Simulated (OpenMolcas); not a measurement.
# CH3ClF2Si (SMILES C[Si](F)(F)Cl), step by step

We compute a single-point energy (HF/ANO-R0), then the energy (CASSCF(2,2)/ANO-R1), then the energy along one coordinate (CASPT2(2,2)/ANO-R1), then the energy along one coordinate (SC-NEVPT2(2,2)/ANO-R1), then an energy scan (MC-PDFT[tPBE](2,2)/ANO-R1) of CH3ClF2Si. 

Program for the calculation: OpenMolcas 26.06.

### 1 The structure to begin with

The species is CH3ClF2Si (8 atoms), meant as a singlet with charge 0. SMILES: `C[Si](F)(F)Cl`. Geometry: relaxed at PBE0-D4/def2-TZVP.

Bond lengths: C1–Si2 1.832 Å, Si2–F3 1.582 Å, Si2–F4 1.582 Å, Si2–Cl5 2.029 Å, C1–H6 1.092 Å, C1–H7 1.092 Å, C1–H8 1.091 Å. Some angles: C1–Si2–F3 111.0°, C1–Si2–F4 111.0°, C1–Si2–Cl5 112.6°, F3–Si2–F4 106.6°, F3–Si2–Cl5 107.7°, F4–Si2–Cl5 107.8°, Si2–C1–H6 110.1°, Si2–C1–H7 110.4°, Si2–C1–H8 110.4°, H6–C1–H7 108.6°.

### 2 A single-point energy at HF/ANO-R0 (sfX2C) (run 1)

Contents of input.xyz:

```xyz
8

C     -0.808500    -0.299000     0.512200
Si     0.690600     0.151400    -0.439200
F      1.987000    -0.472300     0.219100
F      0.616200    -0.415600    -1.914200
Cl     0.963100     2.158500    -0.560900
H     -0.917100    -1.385400     0.549800
H     -0.740200     0.080400     1.533400
H     -1.698800     0.124800     0.044100
```

Contents of step1.inp:

```
* CH3ClF2Si Hartree-Fock
>>> EXPORT MOLCAS_PRINT=2

&GATEWAY
 Coord = input.xyz
 Basis = ANO-R0
 Group = NoSym

&SEWARD

&SCF
 PrOrbitals = 0

&LOCALISATION
 Occupied
 Freeze
 Pipek-Mezey

&LOCALISATION
 FileOrb = $Project.LocOrb
 Virtual
 Pipek-Mezey
```

Command:

```console
$ export MOLCAS_MEM=1860
$ pymolcas step1.inp > step1.log
```

Log:

```text
--- Start Module: gateway ---
[...]
--- Stop Module: gateway /rc=_RC_ALL_IS_WELL_ ---
[...]
      Basis functions           36
[...]
       Convergence after  10 Iterations
[...]
::    Total SCF energy                               -988.6652034320
[...]
      Total spin, S                                     0.0000000000
[...]
      Total electronic charge=   58.000000
      Total            charge=   -0.000000
[...]
      Dipole Moment (debye):
      Origin of the operator (angstrom)=    0.7707    0.5007   -0.4813
                   X= -8.0500E-01               Y= -1.0068E+00               Z=  4.9004E-01           Total=  1.3791E+00
      Quadrupole Moment (debye*angstrom):
[...]
--- Start Module: localisation ---
[...]
--- Stop Module: localisation /rc=_RC_ALL_IS_WELL_ ---
--- Start Module: localisation ---
[...]
--- Stop Module: localisation /rc=_RC_ALL_IS_WELL_ ---
[...]
```

It took 2.9 s on 1 thread of Intel Xeon 6975P-C (Granite Rapids), shared host; peak memory 0.38 GiB.

### 3 A single-point energy at CASSCF(2,2)/ANO-R1 (sfX2C, RICD fitting) (run 2)

input.xyz is that of step 2.

Contents of step2.input:

```
&GATEWAY
  Coord=input.xyz
  Basis=ANO-R0
  Group=NoSym

&SEWARD

&RASSCF
  FileOrb=$CurrDir/step1.LocOrb
  Alter=2
  1 20 29
  1 30 34
  Spin=1
  Nactel=2 0 0
  Inactive=28
  Ras2=2
  OrbListing=Nothing
>>> COPY $Project.RunFile RUNFIL1
>>> COPY $Project.RasOrb INPORB

&GATEWAY
  Coord=input.xyz
  Basis=ANO-R1
  Group=NoSym
  RICD

&SEWARD
>>> COPY $Project.RunFile RUNFIL2

&EXPBAS

&RASSCF
  FileOrb=$Project.ExpOrb
  Spin=1
  Nactel=2 0 0
  Inactive=28
  Ras2=2
  OrbListing=Nothing
  OrbAppear=Compact
```

Command:

```console
$ export MOLCAS_MEM=1860
$ pymolcas step2.input > step2.log
```

Log:

```text
--- Start Module: gateway ---
[...]
--- Stop Module: gateway /rc=_RC_ALL_IS_WELL_ ---
[...]
      Basis functions           36
[...]
      Number of active orbitals                  2
[...]
      Spin quantum number                      0.0
[...]
      Active orbitals                            2
[...]
      Number of CSFs                             3
[...]
      Number of root(s) required                 1
[...]
      Convergence after 12 iterations
[...]
      printout of CI-coefficients larger than  0.05 for root  1
      energy=    -988.679852
      conf/sym  11     Coeff  Weight
             1  20   0.99488 0.98978
             3  02  -0.10110 0.01022
      Natural orbitals and occupation numbers for root  1
      sym 1:   1.979557   0.020443
      ************************************************************************************************************************
      *                                                    Final results                                                     *
[...]
::    RASSCF root number  1 Total energy:   -988.67985234
[...]
      Basis functions           93
[...]
--- Start Module: expbas ---
[...]
--- Stop Module: expbas /rc=_RC_ALL_IS_WELL_ ---
--- Start Module: rasscf ---
[...]
      Convergence after 21 iterations
[...]
      Natural orbitals and occupation numbers for root  1
      sym 1:   1.987609   0.012391
      ************************************************************************************************************************
      *                                                    Final results                                                     *
[...]
::    RASSCF root number  1 Total energy:   -989.45799228
[...]
      Total electronic charge=   58.000000
      Total            charge=   -0.000000
[...]
      Dipole Moment (debye):
      Origin of the operator (angstrom)=    0.7707    0.5007   -0.4813
                   X= -2.0626E+00               Y= -2.8002E-01               Z=  1.3909E+00           Total=  2.5034E+00
      Quadrupole Moment (debye*angstrom):
[...]
--- Stop Module: rasscf /rc=_RC_ALL_IS_WELL_ ---
[...]
```

It took 15 s on 1 thread of Intel Xeon 6975P-C (Granite Rapids), shared host; peak memory 0.38 GiB.

### 4 An energy scan at CASPT2(2,2)/ANO-R1 (sfX2C, RICD fitting, ipea shift 0.25 Eh, pt2 variant SS) (run 3)

Contents of step3.input:

```
>>> EXPORT MOLCAS_PRINT=2
>>> COPY $CurrDir/step2.RasOrb $Project.RasOrb
>>> ForEach K in (1, 2, 3, 4, 5, 6, 7, 8, 9)

&gateway
 coord = $CurrDir/point$K.xyz
 basis = ANO-R1
 group = NoSym
 ricd

&seward

&rasscf
 fileorb = $Project.RasOrb
 spin = 1
 nactel = 2 0 0
 inactive = 28
 ras2 = 2
 orblisting = Nothing
 orbappear = Compact

&caspt2
 imaginary = 0.2
 frozen = 13
>>> EndDo
```

Command:

```console
$ export MOLCAS_MEM=1860
$ pymolcas step3.input > step3.log
```

Log:

```text
[...]
      Basis functions           93
[...]
      Number of active orbitals                  2
[...]
      Spin quantum number                      0.0
[...]
      Active orbitals                            2
[...]
      Number of CSFs                             3
[...]
      Number of root(s) required                 1
[...]
      Convergence after 44 iterations
[...]
      printout of CI-coefficients larger than  0.05 for root  1
      energy=    -989.432853
      conf/sym  11     Coeff  Weight
             1  20   0.99768 0.99536
             3  02  -0.06811 0.00464
      Natural orbitals and occupation numbers for root  1
      sym 1:   1.990722   0.009278
      ************************************************************************************************************************
      *                                                    Final results                                                     *
[...]
::    RASSCF root number  1 Total energy:   -989.43285252
[...]
      E2 (Variational):          -0.7377252651
[...]
::    CASPT2 Root  1     Total energy:   -990.17057778
[...]
      Convergence after 23 iterations
[...]
      Natural orbitals and occupation numbers for root  1
      sym 1:   1.987611   0.012389
      ************************************************************************************************************************
      *                                                    Final results                                                     *
[...]
      Convergence after 18 iterations
[...]
      Natural orbitals and occupation numbers for root  1
      sym 1:   1.753503   0.246497
      ************************************************************************************************************************
      *                                                    Final results                                                     *
[...]
      Convergence after 17 iterations
[...]
      Natural orbitals and occupation numbers for root  1
      sym 1:   1.457085   0.542915
      ************************************************************************************************************************
      *                                                    Final results                                                     *
[...]
      Convergence after 18 iterations
[...]
      Natural orbitals and occupation numbers for root  1
      sym 1:   1.183966   0.816034
      ************************************************************************************************************************
      *                                                    Final results                                                     *
[...]
::    RASSCF root number  1 Total energy:   -989.25409305
[...]
::    CASPT2 Root  1     Total energy:   -989.94563840
[...]
      Convergence after 23 iterations
[...]
      Natural orbitals and occupation numbers for root  1
      sym 1:   1.040053   0.959947
      ************************************************************************************************************************
      *                                                    Final results                                                     *
[...]
::    RASSCF root number  1 Total energy:   -989.25232182
[...]
      Dipole Moment (debye):
      Origin of the operator (angstrom)=   -1.3972    1.5437   -1.5821
                   X= -1.1243E+00               Y= -8.7675E-01               Z=  1.8150E+00           Total=  2.3080E+00
      Quadrupole Moment (debye*angstrom):
[...]
      E2 (Variational):          -0.6900070753
      Total energy:            -989.9423288949
[...]
      Reference weight:           0.82941
[...]
::    CASPT2 Root  1     Total energy:   -989.94232889
[...]
```

Run time: 1.8 min. Hardware: 1 thread of Intel Xeon 6975P-C (Granite Rapids), shared host; peak memory 0.089 GiB.

The scan, from its lowest point:

| F3–Si2 (Å) | energy (kJ/mol) |
| --- | --- |
| 1.424 | 63.4 |
| 1.582 | 0.0 |
| 1.740 | 39.5 |
| 1.978 | 165.3 |
| 2.294 | 340.9 |
| 2.690 | 507.1 |
| 3.164 | 613.1 |
| 3.797 | 654.0 |
| 4.746 | 662.7 |

### 5 An energy scan at SC-NEVPT2(2,2)/ANO-R1 (sfX2C, RICD fitting, pt2 variant SC-NEVPT2) (run 4)

Contents of step4.inp:

```
* CH3ClF2Si NEVPT2
>>> COPY $CurrDir/step2.RasOrb $Project.RasOrb
>>> ForEach K in (1, 2, 3, 4, 5, 6, 7, 8, 9)

&GATEWAY
 COORD=$CurrDir/point$K.xyz
 BASIS=ANO-R1
 GROUP=NoSym
 RICD

&SEWARD

&RASSCF
 FILEORB=$Project.RasOrb
 SPIN=1
 NACTEL=2 0 0
 INACTIVE=28
 RAS2=2
 ORBLISTING=Nothing
 ORBAPPEAR=Compact

&CASPT2
 SC-NEVPT2
 FROZEN=13
>>> EndDo
```

Command:

```console
$ export MOLCAS_MEM=1860
$ pymolcas step4.inp > step4.log
```

Log:

```text
--- Start Module: gateway ---
[...]
--- Stop Module: gateway /rc=_RC_ALL_IS_WELL_ ---
[...]
      Basis functions           93
[...]
      Number of active orbitals                  2
[...]
      Spin quantum number                      0.0
[...]
      Active orbitals                            2
[...]
      Number of CSFs                             3
[...]
      Number of root(s) required                 1
[...]
      Convergence after 44 iterations
[...]
      printout of CI-coefficients larger than  0.05 for root  1
      energy=    -989.432853
      conf/sym  11     Coeff  Weight
             1  20   0.99768 0.99536
             3  02  -0.06811 0.00464
      Natural orbitals and occupation numbers for root  1
      sym 1:   1.990722   0.009278
      ************************************************************************************************************************
      *                                                    Final results                                                     *
[...]
::    RASSCF root number  1 Total energy:   -989.43285252
[...]
      E2 (Variational):          -0.7354584734
[...]
::    SC-NEVPT2 Root  1     Total energy:   -990.16821075
[...]
      Convergence after 23 iterations
[...]
      Natural orbitals and occupation numbers for root  1
      sym 1:   1.987611   0.012389
      ************************************************************************************************************************
      *                                                    Final results                                                     *
[...]
      Convergence after 18 iterations
[...]
      Natural orbitals and occupation numbers for root  1
      sym 1:   1.753503   0.246497
      ************************************************************************************************************************
      *                                                    Final results                                                     *
[...]
      Convergence after 17 iterations
[...]
      Natural orbitals and occupation numbers for root  1
      sym 1:   1.457085   0.542915
      ************************************************************************************************************************
      *                                                    Final results                                                     *
[...]
      Convergence after 18 iterations
[...]
      Natural orbitals and occupation numbers for root  1
      sym 1:   1.183966   0.816034
      ************************************************************************************************************************
      *                                                    Final results                                                     *
[...]
::    RASSCF root number  1 Total energy:   -989.25409305
[...]
::    SC-NEVPT2 Root  1     Total energy:   -989.94087006
[...]
--- Start Module: rasscf ---
[...]
      Convergence after 23 iterations
[...]
      Natural orbitals and occupation numbers for root  1
      sym 1:   1.040053   0.959947
      ************************************************************************************************************************
      *                                                    Final results                                                     *
[...]
::    RASSCF root number  1 Total energy:   -989.25232182
[...]
      Total electronic charge=   58.000000
      Total            charge=   -0.000000
[...]
--- Stop Module: rasscf /rc=_RC_ALL_IS_WELL_ ---
[...]
      E2 (Variational):          -0.6854633941
      Total energy:            -989.9377852136
[...]
      Reference weight:           0.82961
[...]
::    SC-NEVPT2 Root  1     Total energy:   -989.93778521
[...]
```

Run time: 99 s. Hardware: 1 thread of Intel Xeon 6975P-C (Granite Rapids), shared host; peak memory 0.088 GiB.

The scan, from its lowest point:

| F3–Si2 (Å) | energy (kJ/mol) |
| --- | --- |
| 1.424 | 61.8 |
| 1.582 | 0.0 |
| 1.740 | 34.4 |
| 1.978 | 155.3 |
| 2.294 | 332.3 |
| 2.690 | 507.7 |
| 3.164 | 618.6 |
| 3.797 | 658.7 |
| 4.746 | 666.8 |

### 6 The energy along one coordinate at MC-PDFT[tPBE](2,2)/ANO-R1 (sfX2C, RICD fitting) (run 5)

Contents of step5.inp:

```
>>> COPY $CurrDir/step2.RasOrb $Project.RasOrb
>>> ForEach K in (1, 2, 3, 4, 5, 6, 7, 8, 9)

&GATEWAY
 Coord=$CurrDir/point$K.xyz
 Basis=ANO-R1
 Group=NoSym
 RICD

&SEWARD

&RASSCF
 FileOrb=$Project.RasOrb
 Spin=1
 Nactel=2 0 0
 Inactive=28
 Ras2=2
 OrbListing=Nothing
 OrbAppear=Compact

&MCPDFT
 KSDFT=T:PBE
>>> EndDo
```

Command:

```console
$ export MOLCAS_MEM=1860
$ pymolcas step5.inp > step5.log
```

Log:

```text
--- Start Module: gateway ---
[...]
--- Stop Module: gateway /rc=_RC_ALL_IS_WELL_ ---
[...]
      Basis functions           93
[...]
      Number of active orbitals                  2
[...]
      Spin quantum number                      0.0
[...]
      Active orbitals                            2
[...]
      Number of CSFs                             3
[...]
      Number of root(s) required                 1
[...]
      Convergence after 44 iterations
[...]
      printout of CI-coefficients larger than  0.05 for root  1
      energy=    -989.432853
      conf/sym  11     Coeff  Weight
             1  20   0.99768 0.99536
             3  02  -0.06811 0.00464
      Natural orbitals and occupation numbers for root  1
      sym 1:   1.990722   0.009278
      ************************************************************************************************************************
      *                                                    Final results                                                     *
[...]
::    RASSCF root number  1 Total energy:   -989.43285252
[...]
::    MCPDFT root number  1 Total energy:   -991.16247387
[...]
      Convergence after 23 iterations
[...]
      Natural orbitals and occupation numbers for root  1
      sym 1:   1.987611   0.012389
      ************************************************************************************************************************
      *                                                    Final results                                                     *
[...]
      Convergence after 18 iterations
[...]
      Natural orbitals and occupation numbers for root  1
      sym 1:   1.753503   0.246497
      ************************************************************************************************************************
      *                                                    Final results                                                     *
[...]
      Convergence after 17 iterations
[...]
      Natural orbitals and occupation numbers for root  1
      sym 1:   1.457085   0.542915
      ************************************************************************************************************************
      *                                                    Final results                                                     *
[...]
      Convergence after 18 iterations
[...]
      Natural orbitals and occupation numbers for root  1
      sym 1:   1.183966   0.816034
      ************************************************************************************************************************
      *                                                    Final results                                                     *
[...]
::    RASSCF root number  1 Total energy:   -989.25409305
[...]
::    MCPDFT root number  1 Total energy:   -990.93809035
[...]
      Convergence after 23 iterations
[...]
      Natural orbitals and occupation numbers for root  1
      sym 1:   1.040053   0.959947
      ************************************************************************************************************************
      *                                                    Final results                                                     *
[...]
::    RASSCF root number  1 Total energy:   -989.25232182
[...]
      Total electronic charge=   58.000000
      Total            charge=   -0.000000
[...]
      Dipole Moment (debye):
      Origin of the operator (angstrom)=   -1.3972    1.5437   -1.5821
                   X= -1.1243E+00               Y= -8.7675E-01               Z=  1.8150E+00           Total=  2.3080E+00
      Quadrupole Moment (debye*angstrom):
[...]
::    MCPDFT root number  1 Total energy:   -990.93364101
[...]
```

Wall time 100 s (1 thread of Intel Xeon 6975P-C (Granite Rapids), shared host); peak memory 0.089 GiB.

The scan, from its lowest point:

| F3–Si2 (Å) | energy (kJ/mol) |
| --- | --- |
| 1.424 | 71.0 |
| 1.582 | 0.0 |
| 1.740 | 27.3 |
| 1.978 | 134.4 |
| 2.294 | 292.7 |
| 2.690 | 462.8 |
| 3.164 | 600.6 |
| 3.797 | 660.1 |
| 4.746 | 671.8 |

### 7 Results

| quantity | value |
| --- | --- |
| run 1, HF/ANO-R0: total energy | -988.66520 Eh |
| run 1, HF/ANO-R0: dipole moment | 1.38 D |
| run 1, HF/ANO-R0: HOMO energy | -12.03 eV |
| run 1, HF/ANO-R0: LUMO energy | 5.09 eV |
| run 1, HF/ANO-R0: HOMO–LUMO gap | 17.12 eV |
| run 2, CASSCF(2,2)/ANO-R1: total energy | -989.45799 Eh |
| run 2, CASSCF(2,2)/ANO-R1: dipole moment (CASSCF density) | 2.50 D |
| run 3, CASPT2(2,2)/ANO-R1: lowest energy of the scan | -990.19473 Eh |
| run 4, SC-NEVPT2(2,2)/ANO-R1: lowest energy of the scan | -990.19174 Eh |
| run 5, MC-PDFT[tPBE](2,2)/ANO-R1: lowest energy of the scan | -991.18951 Eh |

**Reading.** Mulliken charges (run 1, HF/ANO-R0) run from -1.15 on C1 to +1.34 on Si2.
